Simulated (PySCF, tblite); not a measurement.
**C₃H₁₄BFSi₃: geometry, infrared bands and NMR shifts**

Aim: predict the infrared bands and NMR shifts of C₃H₁₄BFSi₃ (`B[C@@H](C)C[SiH2][SiH2][SiH2]F`).

Programs: tblite 0.8.0 and PySCF 2.14.0, with density-fitted response routines of our own. Each step states its level of theory. These are calculated values for one molecule in the gas phase, unless marked as measured. Atoms are numbered from 0 throughout.

### Step 1. Starting geometry

22 atoms, charge 0, multiplicity 1; geometry from: force field or distance geometry start.

Bonds of the start (Å): B0–C1 1.60, C1–C2 1.52, C1–C3 1.55, C3–Si4 1.87, Si4–Si5 2.24, Si5–Si6 2.23, Si6–F7 1.68, B0–H8 1.19, B0–H9 1.18, C1–H10 1.11, C2–H11 1.10, C2–H12 1.13, C2–H13 1.12, C3–H14 1.12, C3–H15 1.12, Si4–H16 1.47, Si4–H17 1.47, Si5–H18 1.46, Si5–H19 1.48, Si6–H20 1.47, Si6–H21 1.47.

### Step 2. Relaxing the molecule with GFN2-xTB

The job: settings as JSON, then the geometry in Å.

```
{"job": {"kind": "relax", "xc": "GFN2-xTB", "basis": "xTB"}, "charge": 0, "multiplicity": 1}
B     -2.127300    -1.494400     0.530700
C     -1.357000    -0.250000    -0.123100
C     -2.350200     0.812400    -0.551500
C     -0.326900     0.301900     0.889300
Si     0.881000     1.522200     0.150500
Si     1.927500     0.612300    -1.607400
Si     2.681000    -1.403400    -1.023100
F      3.474200    -2.112100    -2.325700
H     -2.781500    -1.343600     1.507600
H     -2.062800    -2.564300     0.044800
H     -0.824400    -0.640600    -1.012200
H     -1.848600     1.626100    -1.104900
H     -2.888000     1.255500     0.332700
H     -3.110900     0.377300    -1.245400
H     -0.846700     0.793300     1.752700
H      0.286600    -0.537800     1.314300
H      1.883200     1.884100     1.163000
H      0.181800     2.741000    -0.277600
H      0.984300     0.475200    -2.714000
H      3.062000     1.470100    -2.005200
H      3.612400    -1.265200     0.111100
H      1.539800    -2.240800    -0.613200
```

Run with:

```bash
$ OMP_NUM_THREADS=1 python probes_run.py task.json out
```

This one command runs all jobs of the session in turn.

Standard output:

```text
step      E/eV     max force
  0    -672.74719    1.649
  1    -672.90984    0.912
  2    -672.97170    0.560
  3    -673.00344    0.618
  4    -673.06600    0.428
  5    -673.09304    0.380
  6    -673.13235    0.423
  7    -673.15176    0.362
  8    -673.16517    0.239
  9    -673.17170    0.171
 10    -673.17769    0.223
 11    -673.18265    0.195
 12    -673.18597    0.111
 13    -673.18810    0.105
 14    -673.18984    0.110
 15    -673.19133    0.119
 16    -673.19239    0.087
 17    -673.19310    0.070
 18    -673.19381    0.071
 19    -673.19476    0.096
 20    -673.19595    0.130
 21    -673.19709    0.112
 22    -673.19800    0.067
 23    -673.19881    0.062
 24    -673.19975    0.075
 25    -673.20080    0.100
 26    -673.20172    0.075
 27    -673.20243    0.059
 28    -673.20320    0.069
 29    -673.20441    0.097
 30    -673.20622    0.107
 31    -673.20836    0.100
 32    -673.21047    0.109
 33    -673.21262    0.097
 34    -673.21491    0.123
 35    -673.21768    0.143
 36    -673.22080    0.119
 37    -673.22389    0.110
 38    -673.22690    0.147
 39    -673.23006    0.156
 40    -673.22926    0.322
 41    -673.23459    0.184
 42    -673.23609    0.119
 43    -673.23897    0.092
 44    -673.24021    0.109
 45    -673.24332    0.118
 46    -673.24490    0.098
 47    -673.24642    0.073
 48    -673.24767    0.086
 49    -673.24895    0.081
 50    -673.24994    0.072
 51    -673.25070    0.065
 52    -673.25134    0.067
 53    -673.25207    0.065
 54    -673.25280    0.063
 55    -673.25345    0.060
 56    -673.25400    0.059
 57    -673.25443    0.051
 58    -673.25477    0.038
 59    -673.25504    0.037
 60    -673.25526    0.040
 61    -673.25546    0.036
 62    -673.25569    0.043
 63    -673.25594    0.045
 64    -673.25615    0.028
 65    -673.25631    0.026
 66    -673.25645    0.027
 67    -673.25662    0.035
 68    -673.25680    0.034
 69    -673.25694    0.026
 70    -673.25706    0.029
 71    -673.25720    0.031
 72    -673.25739    0.040
 73    -673.25759    0.035
 74    -673.25772    0.021
 75    -673.25779    0.022
 76    -673.25786    0.020
 77    -673.25795    0.027
 78    -673.25807    0.034
 79    -673.25819    0.033
 80    -673.25830    0.031
 81    -673.25842    0.032
 82    -673.25856    0.037
 83    -673.25871    0.034
 84    -673.25885    0.030
 85    -673.25899    0.030
 86    -673.25917    0.040
 87    -673.25943    0.054
 88    -673.25970    0.048
 89    -673.25994    0.036
 90    -673.26016    0.036
 91    -673.26047    0.050
 92    -673.26096    0.077
 93    -673.26157    0.073
 94    -673.26215    0.050
 95    -673.26265    0.054
 96    -673.26323    0.080
 97    -673.26400    0.111
 98    -673.26486    0.098
 99    -673.26554    0.070
100    -673.26600    0.044
101    -673.26634    0.059
102    -673.26661    0.083
103    -673.26690    0.053
104    -673.26721    0.032
105    -673.26741    0.039
106    -673.26769    0.047
107    -673.26788    0.030
108    -673.26801    0.021
109    -673.26810    0.023
110    -673.26821    0.030
111    -673.26831    0.021
112    -673.26837    0.019
113    -673.26842    0.019
114    -673.26847    0.018
115    -673.26852    0.018
116    -673.26857    0.012
117    -673.26860    0.014
118    -673.26862    0.014
119    -673.26865    0.014
120    -673.26868    0.014
121    -673.26872    0.016
122    -673.26875    0.010
```

Relaxation path: (not every step is listed)

```csv
step,energy from step 0 (eV),largest force (eV/Å)
0,0.0000,1.6493
1,-0.1626,0.9120
2,-0.2245,0.5599
3,-0.2562,0.6184
4,-0.3188,0.4282
5,-0.3458,0.3801
6,-0.3852,0.4233
7,-0.4046,0.3621
8,-0.4180,0.2388
18,-0.4466,0.0706
28,-0.4560,0.0693
38,-0.4797,0.1471
48,-0.5005,0.0864
58,-0.5076,0.0381
68,-0.5096,0.0345
78,-0.5109,0.0343
88,-0.5125,0.0481
98,-0.5177,0.0980
108,-0.5208,0.0213
117,-0.5214,0.0136
118,-0.5214,0.0140
119,-0.5215,0.0139
120,-0.5215,0.0141
121,-0.5215,0.0156
122,-0.5216,0.0100
```

Distances of close pairs at the start and the end, largest changes first:

```csv
bond,before (Å),after (Å),change (Å)
Si5–Si6,2.230,2.315,+0.085
Si4–Si5,2.239,2.319,+0.080
Si6–F7,1.682,1.616,-0.066
C3–Si4,1.869,1.912,+0.043
C2–H12,1.126,1.088,-0.038
B0–C1,1.603,1.570,-0.033
C3–H14,1.121,1.091,-0.030
C3–H15,1.123,1.093,-0.030
```

The end geometry stands in the next job.

### Step 3. Infrared spectrum with GFN2-xTB

The job: settings as JSON, then the geometry in Å.

```
{"job": {"kind": "ir", "xc": "GFN2-xTB", "basis": "xTB"}, "charge": 0, "multiplicity": 1}
B     -1.941751    -1.428757     0.773411
C     -1.298471    -0.298349    -0.105090
C     -2.251023     0.703937    -0.751176
C     -0.427352     0.388102     0.974046
Si     0.812548     1.657247     0.261986
Si     1.890673     0.680833    -1.544662
Si     2.475075    -1.535092    -1.217837
F      3.340527    -2.037054    -2.486338
H     -2.940651    -1.232750     1.348568
H     -1.371036    -2.438437     0.927678
H     -0.628292    -0.681070    -0.884793
H     -1.704515     1.497422    -1.259508
H     -2.894425     1.157631    -0.000459
H     -2.883239     0.203836    -1.482291
H     -1.079518     0.865444     1.706726
H      0.140138    -0.371855     1.517862
H      1.713894     2.004911     1.372466
H      0.099369     2.907308    -0.034565
H      1.069433     0.802676    -2.764539
H      3.088930     1.473384    -1.874829
H      3.384712    -1.784088    -0.101216
H      1.394562    -2.515895    -1.181781
```

Standard output:

```text
mode    cm-1     km/mol
  1     -15.1      2.39
  2      26.6      0.26
  3      45.1      0.08
  4      66.5      1.02
  5      84.2      1.22
  6     126.4      4.77
  7     148.8      4.17
  8     165.7     11.06
  9     223.0      0.80
 10     237.1      2.48
 11     283.2      0.63
 12     326.6     54.26
 13     350.5      5.56
 14     380.9      3.24
 15     391.2      0.66
 16     407.6      4.33
 17     438.5     17.02
 18     487.6      5.93
 19     554.4      1.28
 20     554.5      7.05
 21     602.3    758.31
 22     605.7     99.98
 23     651.0     85.72
 24     716.3    125.62
 25     731.3     82.34
 26     766.0    105.77
 27     791.2    330.03
 28     798.8     18.24
 29     802.8    241.03
 30     823.8     60.49
 31     828.1    384.45
 32     846.3    122.68
 33     893.8      6.46
 34     943.1      5.58
 35    1030.6     13.80
 36    1087.1      3.58
 37    1114.9      2.22
 38    1167.4     24.43
 39    1197.2     87.61
 40    1218.0      7.60
 41    1287.2      1.37
 42    1335.5      2.63
 43    1414.0      4.22
 44    1478.3      1.41
 45    1503.1      2.83
 46    1507.6      2.28
 47    2137.5    134.46
 48    2155.2    236.43
 49    2176.6    482.23
 50    2200.3    201.71
 51    2253.8    485.64
 52    2282.7    175.53
 53    2636.3    115.47
 54    2669.3    131.17
 55    2900.9     89.55
 56    2942.8     62.49
 57    2976.6     27.59
 58    3006.5     53.62
 59    3027.1     35.26
 60    3034.5     29.10
```

Which atoms move in the most intense modes:

```csv
cm⁻¹,km/mol,atoms
602,758.3,"H19 26 %, H18 26 %, H20 15 %, H17 13 %"
791,330.0,"H20 27 %, H21 26 %, F7 17 %, Si6 13 %"
803,241.0,"F7 38 %, Si6 30 %, H20 16 %, H21 15 %"
828,384.4,"H17 24 %, H16 22 %, H8 10 %"
2155,236.4,H19 92 %
2177,482.2,"H16 78 %, H17 12 %"
2200,201.7,"H17 84 %, H16 14 %"
2254,485.6,"H20 76 %, H21 19 %"
```

### Step 4. NMR shieldings: PBE0/pcSseg-1

Settings changed since step 3:

```diff
@@ -1,2 +1,2 @@
-{"job": {"kind": "ir", "xc": "GFN2-xTB", "basis": "xTB"}, "charge": 0, "multiplicity": 1}
+{"job": {"kind": "nmr", "xc": "PBE0", "basis": "pcSseg-1"}, "charge": 0, "multiplicity": 1}
 B     -1.941751    -1.428757     0.773411
```

With the program's defaults for keys left out, this is: GIAO PBE0/pcSseg-1 NMR shielding, non-relativistic, gas phase.

Standard output:

```text
coarse grid: 18984 points
cycle   1  E = -1115.0898205775  dE =  2.878e-01  |g| = 6.403e-01  |ddm| = 4.012e+00
cycle   2  E = -1115.0082727861  dE =  8.155e-02  |g| = 9.682e-01  |ddm| = 1.406e+00
cycle   3  E = -1115.1717844123  dE = -1.635e-01  |g| = 7.172e-02  |ddm| = 8.891e-01
cycle   4  E = -1115.1725562348  dE = -7.718e-04  |g| = 3.338e-02  |ddm| = 8.679e-02
cycle   5  E = -1115.1728019342  dE = -2.457e-04  |g| = 7.623e-03  |ddm| = 3.507e-02
cycle   6  E = -1115.1728162098  dE = -1.428e-05  |g| = 2.058e-03  |ddm| = 1.036e-02
cycle   7  E = -1115.1728172632  dE = -1.053e-06  |g| = 4.846e-04  |ddm| = 2.402e-03
final grid: 167424 points
cycle   8  E = -1115.2226413234  dE = -5.013e-05  |g| = 7.298e-03  |ddm| = 3.396e-02
cycle   9  E = -1115.2226347616  dE =  6.562e-06  |g| = 8.781e-03  |ddm| = 1.488e-02
cycle  10  E = -1115.2226550593  dE = -2.030e-05  |g| = 7.659e-04  |ddm| = 8.669e-03
cycle  11  E = -1115.2226551998  dE = -1.406e-07  |g| = 2.079e-04  |ddm| = 1.007e-03
cycle  12  E = -1115.2226552103  dE = -1.048e-08  |g| = 5.911e-05  |ddm| = 2.228e-04
cycle  13  E = -1115.2226552111  dE = -8.263e-10  |g| = 1.569e-05  |ddm| = 7.086e-05
converged SCF energy = -1115.2226552111

GIAO shielding tensors (ppm)
atom      isotropic    diamagn.    paramagn.     s11        s22        s33       span
  0 B       24.236     194.655    -170.419    -35.686    -15.742    124.137    159.823
  1 C      153.610     250.486     -96.876    138.389    149.285    173.156     34.766
  2 C      166.077     247.527     -81.450    148.888    165.846    183.498     34.609
  3 C      188.498     257.521     -69.023    162.251    197.514    205.730     43.479
  4 Si     416.198     881.594    -465.396    363.648    410.374    474.573    110.925
  5 Si     480.323     881.923    -401.600    464.841    477.873    498.254     33.414
  6 Si     335.572     876.108    -540.536    239.930    324.243    442.543    202.612
  7 F      423.573     459.897     -36.324    361.326    449.351    460.043     98.717
  8 H       24.980      31.297      -6.318     18.331     27.460     29.147     10.816
  9 H       24.830      31.150      -6.320     18.587     26.689     29.213     10.626
 10 H       30.269      35.743      -5.475     26.466     28.731     35.609      9.143
 11 H       30.387      31.495      -1.108     25.199     31.167     34.796      9.598
 12 H       30.879      30.902      -0.022     26.975     28.179     37.485     10.510
 13 H       30.248      29.654       0.594     26.045     27.035     37.664     11.619
 14 H       31.998      33.741      -1.743     26.628     29.461     39.903     13.275
 15 H       32.088      35.436      -3.348     27.141     29.739     39.384     12.242
 16 H       27.545      29.992      -2.447     23.715     25.440     33.481      9.766
 17 H       27.244      30.177      -2.933     23.483     25.804     32.445      8.962
 18 H       28.047      30.349      -2.302     24.475     26.524     33.142      8.667
 19 H       28.185      28.964      -0.780     24.363     25.529     34.662     10.299
 20 H       25.958      29.105      -3.147     21.961     26.081     29.832      7.872
 21 H       25.831      30.195      -4.364     21.411     26.889     29.193      7.782
```

Wall time 2.4 min (1 thread of Intel Xeon at 2.50GHz, shared host); peak memory 1.1 GiB.

The references, computed at this level on geometries of the same kind, shield at (ppm): ¹H TMS 31.72, ¹³C TMS 186.9, ²⁹Si TMS 349.2, ¹⁹F CFCl3 170.9, ¹¹B BF3·OEt2 100.1. Their shielding less the atom's gives the shift. The references are single molecules in the gas phase, so shifts against H2O, NH3, PH3, H3PO4 or CFCl3 are not on the usual liquid scales and can be off by tens of ppm. Atoms listed in one row are averaged.

```csv
atoms,environment,σ (ppm),δ (ppm),δ scaled to CDCl3
C1,sp3 CH bonded to B,153.6,33.3,30.6
C2,methyl carbon,166.1,20.8,18.4
C3,sp3 CH2 bonded to Si,188.5,-1.6,-3.5
"H8, H9",hydrogen on a boron bonded to C,24.90,6.81,–
H21,"hydrogen on a silicon bonded to F, Si",25.83,5.89,–
H20,"hydrogen on a silicon bonded to F, Si",25.96,5.76,–
H17,"hydrogen on a silicon bonded to C, Si",27.24,4.47,–
H16,"hydrogen on a silicon bonded to C, Si",27.55,4.17,–
H18,hydrogen on a silicon bonded to 2 Si,28.05,3.67,–
H19,hydrogen on a silicon bonded to 2 Si,28.18,3.53,–
H10,hydrogen on an sp3 CH bonded to B,30.27,1.45,1.47
"H11, H12, H13",hydrogen on a methyl carbon,30.50,1.21,1.25
H14,hydrogen on an sp3 CH2 bonded to Si,32.00,-0.28,-0.16
H15,hydrogen on an sp3 CH2 bonded to Si,32.09,-0.37,-0.24
B0,"boron bonded to C, 2 H",24.2,75.8,–
Si6,"silicon bonded to F, Si, 2 H",335.6,13.6,–
Si4,"silicon bonded to C, Si, 2 H",416.2,-67.0,–
Si5,"silicon bonded to 2 Si, 2 H",480.3,-131.2,–
F7,fluorine bonded to Si,423.6,-252.6,–
```

The scaled column applies a straight-line fit of computed shieldings to shifts measured in CDCl3, and one for carbons that bear F (root-mean-square error 0.16 ppm for H, 1.9 ppm for C).

Charges from the same density, by scheme (e):

```csv
atoms,Mulliken,IAO,Hirshfeld,ESP fit
B0,0.19,0.06,0.15,0.22
C1,-0.50,-0.23,-0.09,0.33
C2,-0.20,-0.41,-0.12,-0.46
C3,-0.55,-0.51,-0.14,-0.42
Si4,0.34,0.47,0.25,0.31
Si5,-0.16,0.08,0.15,-0.08
Si6,0.74,0.83,0.34,0.64
F7,-0.43,-0.54,-0.21,-0.32
```

Mayer bond orders: B0–C1 0.97, C1–C2 1.03, C1–C3 0.97, C3–Si4 0.88, Si4–Si5 0.87, Si5–Si6 0.88, Si6–F7 0.89.

### Step 5. What came out

| quantity | value |
| --- | --- |
| strongest single infrared mode (GFN2-xTB) | 602 cm⁻¹, 758 km/mol |
| zero-point energy (GFN2-xTB) | 97.0 kcal/mol |
| ¹³C shifts against TMS (PBE0/pcSseg-1) | 33.3, 20.8, -1.6 ppm |
| ¹H shifts against TMS (PBE0/pcSseg-1, means over atoms taken as alike) | 6.81, 5.89, 5.76, 4.47, 4.17, 3.67, 3.53, 1.45, 1.21, -0.28, -0.37 ppm |
| ¹¹B shifts against BF3·OEt2 (PBE0/pcSseg-1) | 75.8 ppm |
| ²⁹Si shifts against TMS (PBE0/pcSseg-1) | 13.6, -67.0, -131.2 ppm |
| ¹⁹F shifts against CFCl3 (PBE0/pcSseg-1) | -252.6 ppm |

What this shows: Over 122 steps the energy fell by 0.522 eV; of the close pairs, Si5–Si6 changed most, 2.230 to 2.315 Å. The lowest mode is slightly imaginary (15i cm⁻¹), a soft motion within the noise of the Hessian, so the minimum is not strictly shown. GFN2-xTB is a fitted tight-binding method: band positions and strengths are rough. Its intensities can rank the bands wrongly. At PBE0/pcSseg-1: The largest span, 203 ppm, is at Si6, where the paramagnetic term is -541 ppm.
